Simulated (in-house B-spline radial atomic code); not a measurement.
# Og⁵⁹⁺: excited configurations in jj coupling

Wanted: excitation energies of Og⁵⁹⁺ as differences of total energies (ΔSCF).

Method: Dirac-Hartree-Fock, average of configuration, Fermi nucleus, basis-set limit. Code: in-house B-spline radial atomic code version 1.

## (1) What is computed

- element: oganesson (Z = 118)
- charge: +59
- electrons: 59
- configuration: 1s2 2s2 2p6 3s2 3p6 3d10 4s2 4p6 4d10 4f-6 4f+7
- Hamiltonian: Dirac-Coulomb
- nucleus: Fermi, rms radius 6.135 fm

In configurations, a minus sign after the shell means j = l − 1/2 and a plus sign j = l + 1/2; the count of electrons follows.

The configuration is taken from the isoelectronic series, and need not be the lowest at this charge.

Settings of the run:

```ini
Z = 118
electrons = 59.0
configuration = 1s2 2s2 2p6 3s2 3p6 3d10 4s2 4p6 4d10 4f-6 4f+7
hamiltonian = dirac
method = hf
spin_polarised = False
nucleus = fermi
rms_radius = 6.1351936736526005
mass_number = 295
atomic_mass = 295.216178
speed_of_light = 137.035999084
```

This reference run was done before. Its total energy is -52461.297319 hartree, and its levels are (the highest eight at most):

```
orbital  occupation  energy (eV)  <r> (bohr)
  3d5/2           6     -9880.21      0.1036
  4s1/2           2     -6348.91      0.2050
  4p1/2           2     -6086.64      0.1995
  4p3/2           4     -4969.03      0.2412
  4d3/2           4     -4555.82      0.2308
  4d5/2           6     -4378.14      0.2414
  4f5/2           6     -3854.72      0.2183
  4f7/2           7     -3800.01      0.2231
```

## (2) Configuration 1s2 2s2 2p6 3s2 3p6 3d10 4s2 4p6 4d-4 4d+5 4f-5 4f+8 5p-1

The settings differ from step 1 so:

```diff
@@ -2,3 +2,3 @@
 electrons = 59.0
-configuration = 1s2 2s2 2p6 3s2 3p6 3d10 4s2 4p6 4d10 4f-6 4f+7
+configuration = 1s2 2s2 2p6 3s2 3p6 3d10 4s2 4p6 4d-4 4d+5 4f-5 4f+8 5p-1
 hamiltonian = dirac
```

Results of the run (chosen fields of its result record, rounded):

```text
{
  "status": "converged",
  "iterations": 8,
  "energy [hartree]": {"total": -52415.8659379, "kinetic": 81017.9889233, "nuclear": -144375.91995, "coulomb": 11571.2634061, "exact_exchange": -629.198317627},
  "breit [hartree]": {"gaunt": 107.2606, "retardation": -10.45036, "frequency_dependence": -3.15061},
  "qed [hartree]": {"uehling": -46.65831, "wichmann_kroll": 3.014372},
  "recoil [hartree]": 0.04319981,
  "orbitals [hartree, bohr; first row names the columns]": [
    ["name", "occ", "eps", "<r>"],
    ["1s1/2", 2.0, -8289.1193, 0.0088233],
    ["2s1/2", 2.0, -1821.0529, 0.036102],
    ["2p1/2", 2.0, -1784.5019, 0.027416],
    ["2p3/2", 4.0, -1240.4747, 0.041926],
    ["3s1/2", 2.0, -570.24054, 0.096452],
    ["3p1/2", 2.0, -551.21566, 0.088459],
    ["3p3/2", 4.0, -416.52316, 0.11394],
    ["3d3/2", 4.0, -385.64258, 0.096828],
    ["3d5/2", 6.0, -364.39836, 0.10365],
    ["4s1/2", 2.0, -234.14177, 0.2047],
    ["4p1/2", 2.0, -224.56446, 0.1992],
    ["4p3/2", 4.0, -183.23119, 0.24084],
    ["4d3/2", 4.0, -168.07585, 0.23044],
    ["4d5/2", 5.0, -161.75286, 0.24062],
    ["4f5/2", 5.0, -142.46401, 0.21765],
    ["4f7/2", 8.0, -140.42955, 0.22229],
    ["5p1/2", 1.0, -117.42718, 0.37239]
  ],
  "sum_r [bohr^k]": {"-1": 1225.091, "1": 9.282172, "2": 2.135031},
  "energy_minus_base [hartree]": 45.4313813
}
```

Run time: 0.76 s. Hardware: 1 thread, shared host.

energy_minus_base is the energy less that of the reference run.

Radial density 4πr²n(r) and radial functions P(r) = rR(r):

```
r (bohr)      4πr²n    4d5/2   4f7/2    5p1/2
0.000940      99.82   0.0001  0.0000   0.1551
 0.00138      136.5   0.0003  0.0000   0.2004
 0.00201      175.8   0.0008  0.0000   0.2579
 0.00295      211.3   0.0024  0.0000   0.3340
 0.00431      229.9   0.0067  0.0001   0.4292
 0.00631      222.4   0.0186  0.0003   0.5410
 0.00923      196.4   0.0496  0.0011   0.6469
  0.0135      185.8   0.1257  0.0044   0.6884
  0.0198      215.9   0.2970  0.0166   0.5548
  0.0289      238.7   0.6208  0.0572   0.1325
  0.0423      205.8   1.0990  0.1795  -0.5313
  0.0620      212.0   1.4687  0.4907  -0.9303
  0.0907      236.3   1.0887  1.0971  -0.2934
   0.133      167.8  -0.4609  1.8896   1.0428
   0.194      172.6  -2.0865  2.2753   0.8900
   0.284      103.6  -2.0365  1.7061  -1.2149
   0.416      16.39  -0.7716  0.6539  -1.9208
   0.609     0.6288  -0.0916  0.0934  -0.6623
   0.891   0.002525  -0.0021  0.0031  -0.0487
    1.30  2.097e-07   0.0000  0.0000  -0.0005
```

Clear maxima of the radial density (full grid of the record): 0.0043, 0.029, 0.091, 0.19 bohr.

## (3) Configuration 1s2 2s2 2p6 3s2 3p6 3d10 4s2 4p6 4d10 4f-5 4f+7 5d-1

The settings differ from step 2 so:

```diff
@@ -2,3 +2,3 @@
 electrons = 59.0
-configuration = 1s2 2s2 2p6 3s2 3p6 3d10 4s2 4p6 4d-4 4d+5 4f-5 4f+8 5p-1
+configuration = 1s2 2s2 2p6 3s2 3p6 3d10 4s2 4p6 4d10 4f-5 4f+7 5d-1
 hamiltonian = dirac
```

From the record:

```text
{
  "status": "converged",
  "iterations": 8,
  "energy [hartree]": {"total": -52414.6981787, "kinetic": 80960.1356806, "nuclear": -144293.955287, "coulomb": 11548.6006908, "exact_exchange": -629.479262956},
  "breit [hartree]": {"gaunt": 107.2015, "retardation": -10.45924, "frequency_dependence": -3.165975},
  "qed [hartree]": {"uehling": -46.61849, "wichmann_kroll": 3.011341},
  "recoil [hartree]": 0.04345559,
  "orbitals [hartree, bohr; first row names the columns]": [
    ["name", "occ", "eps", "<r>"],
    ["1s1/2", 2.0, -8289.4951, 0.0088231],
    ["2s1/2", 2.0, -1821.1977, 0.036103],
    ["2p1/2", 2.0, -1784.5804, 0.027418],
    ["2p3/2", 4.0, -1240.657, 0.041932],
    ["3s1/2", 2.0, -570.6985, 0.096464],
    ["3p1/2", 2.0, -551.59905, 0.088493],
    ["3p3/2", 4.0, -416.98739, 0.11395],
    ["3d3/2", 4.0, -386.10096, 0.096856],
    ["3d5/2", 6.0, -364.83308, 0.10355],
    ["4s1/2", 2.0, -234.63395, 0.20461],
    ["4p1/2", 2.0, -224.96575, 0.19911],
    ["4p3/2", 4.0, -183.73129, 0.24059],
    ["4d3/2", 4.0, -168.48679, 0.23009],
    ["4d5/2", 6.0, -162.02806, 0.24053],
    ["4f5/2", 5.0, -142.93019, 0.21728],
    ["4f7/2", 7.0, -140.95018, 0.22203],
    ["5d3/2", 1.0, -94.9131, 0.43123]
  ],
  "sum_r [bohr^k]": {"-1": 1224.395, "1": 9.351972, "2": 2.19514},
  "energy_minus_base [hartree]": 46.5991404
}
```

Run time: 0.72 s. Hardware: 1 thread, shared host.

## (4) Configuration 1s2 2s2 2p6 3s2 3p6 3d10 4s2 4p6 4d-4 4d+5 4f-6 4f+7 6s1

The settings differ from step 3 so:

```diff
@@ -2,3 +2,3 @@
 electrons = 59.0
-configuration = 1s2 2s2 2p6 3s2 3p6 3d10 4s2 4p6 4d10 4f-5 4f+7 5d-1
+configuration = 1s2 2s2 2p6 3s2 3p6 3d10 4s2 4p6 4d-4 4d+5 4f-6 4f+7 6s1
 hamiltonian = dirac
```

From the record:

```text
{
  "status": "converged",
  "iterations": 8,
  "energy [hartree]": {"total": -52376.8145305, "kinetic": 80948.4247823, "nuclear": -144216.837172, "coulomb": 11520.0754052, "exact_exchange": -628.477545901},
  "breit [hartree]": {"gaunt": 107.1066, "retardation": -10.43516, "frequency_dependence": -3.15955},
  "qed [hartree]": {"uehling": -46.66857, "wichmann_kroll": 3.014211},
  "recoil [hartree]": 0.04344999,
  "orbitals [hartree, bohr; first row names the columns]": [
    ["name", "occ", "eps", "<r>"],
    ["1s1/2", 2.0, -8290.4519, 0.0088231],
    ["2s1/2", 2.0, -1822.1274, 0.036099],
    ["2p1/2", 2.0, -1785.5356, 0.027415],
    ["2p3/2", 4.0, -1241.498, 0.041923],
    ["3s1/2", 2.0, -571.16909, 0.096438],
    ["3p1/2", 2.0, -552.13967, 0.088473],
    ["3p3/2", 4.0, -417.3706, 0.11391],
    ["3d3/2", 4.0, -386.67946, 0.096854],
    ["3d5/2", 6.0, -365.19483, 0.10361],
    ["4s1/2", 2.0, -234.96491, 0.20459],
    ["4p1/2", 2.0, -225.40825, 0.19915],
    ["4p3/2", 4.0, -183.95644, 0.24064],
    ["4d3/2", 4.0, -169.01132, 0.23004],
    ["4d5/2", 5.0, -162.40662, 0.24044],
    ["4f5/2", 6.0, -143.31505, 0.21733],
    ["4f7/2", 7.0, -141.16715, 0.22208],
    ["6s1/2", 1.0, -76.297474, 0.59355]
  ],
  "sum_r [bohr^k]": {"-1": 1223.743, "1": 9.491446, "2": 2.365827},
  "energy_minus_base [hartree]": 84.4827887
}
```

Run time: 0.73 s. Hardware: 1 thread, shared host.

## (5) Configuration 1s2 2s2 2p6 3s2 3p6 3d10 4s2 4p6 4d-4 4d+5 4f-5 4f+8 6p-1

The settings differ from step 4 so:

```diff
@@ -2,3 +2,3 @@
 electrons = 59.0
-configuration = 1s2 2s2 2p6 3s2 3p6 3d10 4s2 4p6 4d-4 4d+5 4f-6 4f+7 6s1
+configuration = 1s2 2s2 2p6 3s2 3p6 3d10 4s2 4p6 4d-4 4d+5 4f-5 4f+8 6p-1
 hamiltonian = dirac
```

From the record:

```text
{
  "status": "converged",
  "iterations": 8,
  "energy [hartree]": {"total": -52372.3415906, "kinetic": 80940.7568196, "nuclear": -144201.834847, "coulomb": 11516.9591924, "exact_exchange": -628.222756055},
  "breit [hartree]": {"gaunt": 107.1087, "retardation": -10.43595, "frequency_dependence": -3.15692},
  "qed [hartree]": {"uehling": -46.64022, "wichmann_kroll": 3.012962},
  "recoil [hartree]": 0.04331906,
  "orbitals [hartree, bohr; first row names the columns]": [
    ["name", "occ", "eps", "<r>"],
    ["1s1/2", 2.0, -8290.4463, 0.0088232],
    ["2s1/2", 2.0, -1822.1777, 0.0361],
    ["2p1/2", 2.0, -1785.629, 0.027415],
    ["2p3/2", 4.0, -1241.5747, 0.041924],
    ["3s1/2", 2.0, -571.22538, 0.096441],
    ["3p1/2", 2.0, -552.18228, 0.088455],
    ["3p3/2", 4.0, -417.48439, 0.11392],
    ["3d3/2", 4.0, -386.61932, 0.096809],
    ["3d5/2", 6.0, -365.3731, 0.10363],
    ["4s1/2", 2.0, -234.97987, 0.20461],
    ["4p1/2", 2.0, -225.35748, 0.19911],
    ["4p3/2", 4.0, -184.02482, 0.2406],
    ["4d3/2", 4.0, -168.8642, 0.23011],
    ["4d5/2", 5.0, -162.55218, 0.24034],
    ["4f5/2", 5.0, -143.28345, 0.21733],
    ["4f7/2", 8.0, -141.25502, 0.222],
    ["6p1/2", 1.0, -73.882673, 0.59751]
  ],
  "sum_r [bohr^k]": {"-1": 1223.615, "1": 9.499028, "2": 2.374034},
  "energy_minus_base [hartree]": 88.9557285
}
```

Wall time 0.72 s (1 thread, shared host).

## (6) 1s2 2s2 2p6 3s2 3p6 3d10 4s2 4p6 4d-4 4d+5 4f-6 4f+7 6d-1

The settings differ from step 5 so:

```diff
@@ -2,3 +2,3 @@
 electrons = 59.0
-configuration = 1s2 2s2 2p6 3s2 3p6 3d10 4s2 4p6 4d-4 4d+5 4f-5 4f+8 6p-1
+configuration = 1s2 2s2 2p6 3s2 3p6 3d10 4s2 4p6 4d-4 4d+5 4f-6 4f+7 6d-1
 hamiltonian = dirac
```

From the record:

```text
{
  "status": "converged",
  "iterations": 8,
  "energy [hartree]": {"total": -52362.8591208, "kinetic": 80905.5444474, "nuclear": -144149.353154, "coulomb": 11509.240372, "exact_exchange": -628.290786367},
  "breit [hartree]": {"gaunt": 107.068, "retardation": -10.43058, "frequency_dependence": -3.16112},
  "qed [hartree]": {"uehling": -46.62132, "wichmann_kroll": 3.011516},
  "recoil [hartree]": 0.043404,
  "orbitals [hartree, bohr; first row names the columns]": [
    ["name", "occ", "eps", "<r>"],
    ["1s1/2", 2.0, -8290.7385, 0.0088231],
    ["2s1/2", 2.0, -1822.3004, 0.036099],
    ["2p1/2", 2.0, -1785.7561, 0.027415],
    ["2p3/2", 4.0, -1241.6756, 0.041923],
    ["3s1/2", 2.0, -571.33011, 0.096443],
    ["3p1/2", 2.0, -552.32465, 0.088473],
    ["3p3/2", 4.0, -417.54898, 0.11392],
    ["3d3/2", 4.0, -386.87249, 0.09685],
    ["3d5/2", 6.0, -365.3714, 0.10361],
    ["4s1/2", 2.0, -235.11877, 0.20461],
    ["4p1/2", 2.0, -225.5949, 0.19914],
    ["4p3/2", 4.0, -184.12469, 0.24062],
    ["4d3/2", 4.0, -169.20501, 0.22999],
    ["4d5/2", 5.0, -162.57872, 0.24043],
    ["4f5/2", 6.0, -143.4999, 0.21731],
    ["4f7/2", 7.0, -141.3447, 0.22206],
    ["6d3/2", 1.0, -62.341297, 0.67738]
  ],
  "sum_r [bohr^k]": {"-1": 1223.17, "1": 9.574685, "2": 2.48863},
  "energy_minus_base [hartree]": 98.4381984
}
```

It took 0.74 s on 1 thread, shared host.

## (7) Configuration 1s2 2s2 2p6 3s2 3p6 3d10 4s2 4p6 4d10 4f-5 4f+8

The settings differ from step 6 so:

```diff
@@ -2,3 +2,3 @@
 electrons = 59.0
-configuration = 1s2 2s2 2p6 3s2 3p6 3d10 4s2 4p6 4d-4 4d+5 4f-6 4f+7 6d-1
+configuration = 1s2 2s2 2p6 3s2 3p6 3d10 4s2 4p6 4d10 4f-5 4f+8
 hamiltonian = dirac
```

From the record:

```text
{
  "status": "converged",
  "iterations": 8,
  "energy [hartree]": {"total": -52459.3818201, "kinetic": 80992.7437096, "nuclear": -144450.08633, "coulomb": 11634.1869182, "exact_exchange": -636.226118207},
  "breit [hartree]": {"gaunt": 107.1777, "retardation": -10.45699, "frequency_dependence": -3.165182},
  "qed [hartree]": {"uehling": -46.6163, "wichmann_kroll": 3.011194},
  "recoil [hartree]": 0.04339319,
  "orbitals [hartree, bohr; first row names the columns]": [
    ["name", "occ", "eps", "<r>"],
    ["1s1/2", 2.0, -8288.1533, 0.008823],
    ["2s1/2", 2.0, -1819.7414, 0.036101],
    ["2p1/2", 2.0, -1783.1448, 0.027416],
    ["2p3/2", 4.0, -1239.1797, 0.041928],
    ["3s1/2", 2.0, -569.05094, 0.096468],
    ["3p1/2", 2.0, -549.93374, 0.08849],
    ["3p3/2", 4.0, -415.39311, 0.11399],
    ["3d3/2", 4.0, -384.40383, 0.09687],
    ["3d5/2", 6.0, -363.27232, 0.10359],
    ["4s1/2", 2.0, -233.35311, 0.20496],
    ["4p1/2", 2.0, -223.5997, 0.19952],
    ["4p3/2", 4.0, -182.6778, 0.24119],
    ["4d3/2", 4.0, -167.26448, 0.23086],
    ["4d5/2", 6.0, -161.03659, 0.24128],
    ["4f5/2", 5.0, -141.61812, 0.21828],
    ["4f7/2", 8.0, -139.7309, 0.22305]
  ],
  "sum_r [bohr^k]": {"-1": 1225.718, "1": 9.167917, "2": 2.054469},
  "energy_minus_base [hartree]": 1.91549902
}
```

It took 0.62 s on 1 thread, shared host.

## (8) Energies above the reference

| net move | configuration | energy above the reference (eV) | largest <r> (bohr) |
| --- | --- | --- | --- |
| 4f5/2 → 4f7/2 | 1s2 2s2 2p6 3s2 3p6 3d10 4s2 4p6 4d10 4f-5 4f+8 | 52.123 | 0.241 |
| 4d5/2, 4f5/2 → 4f7/2, 5p1/2 | 1s2 2s2 2p6 3s2 3p6 3d10 4s2 4p6 4d-4 4d+5 4f-5 4f+8 5p-1 | 1236.25 | 0.372 |
| 4f5/2 → 5d3/2 | 1s2 2s2 2p6 3s2 3p6 3d10 4s2 4p6 4d10 4f-5 4f+7 5d-1 | 1268.03 | 0.431 |
| 4d5/2 → 6s | 1s2 2s2 2p6 3s2 3p6 3d10 4s2 4p6 4d-4 4d+5 4f-6 4f+7 6s1 | 2298.89 | 0.594 |
| 4d5/2, 4f5/2 → 4f7/2, 6p1/2 | 1s2 2s2 2p6 3s2 3p6 3d10 4s2 4p6 4d-4 4d+5 4f-5 4f+8 6p-1 | 2420.61 | 0.598 |
| 4d5/2 → 6d3/2 | 1s2 2s2 2p6 3s2 3p6 3d10 4s2 4p6 4d-4 4d+5 4f-6 4f+7 6d-1 | 2678.64 | 0.677 |

**Reading.** The lowest of them is 4f5/2 → 4f7/2 at 52.123 eV and the highest 4d5/2 → 6d3/2 at 2678.64 eV. These are averages over configurations, without correlation, not spectroscopic levels.
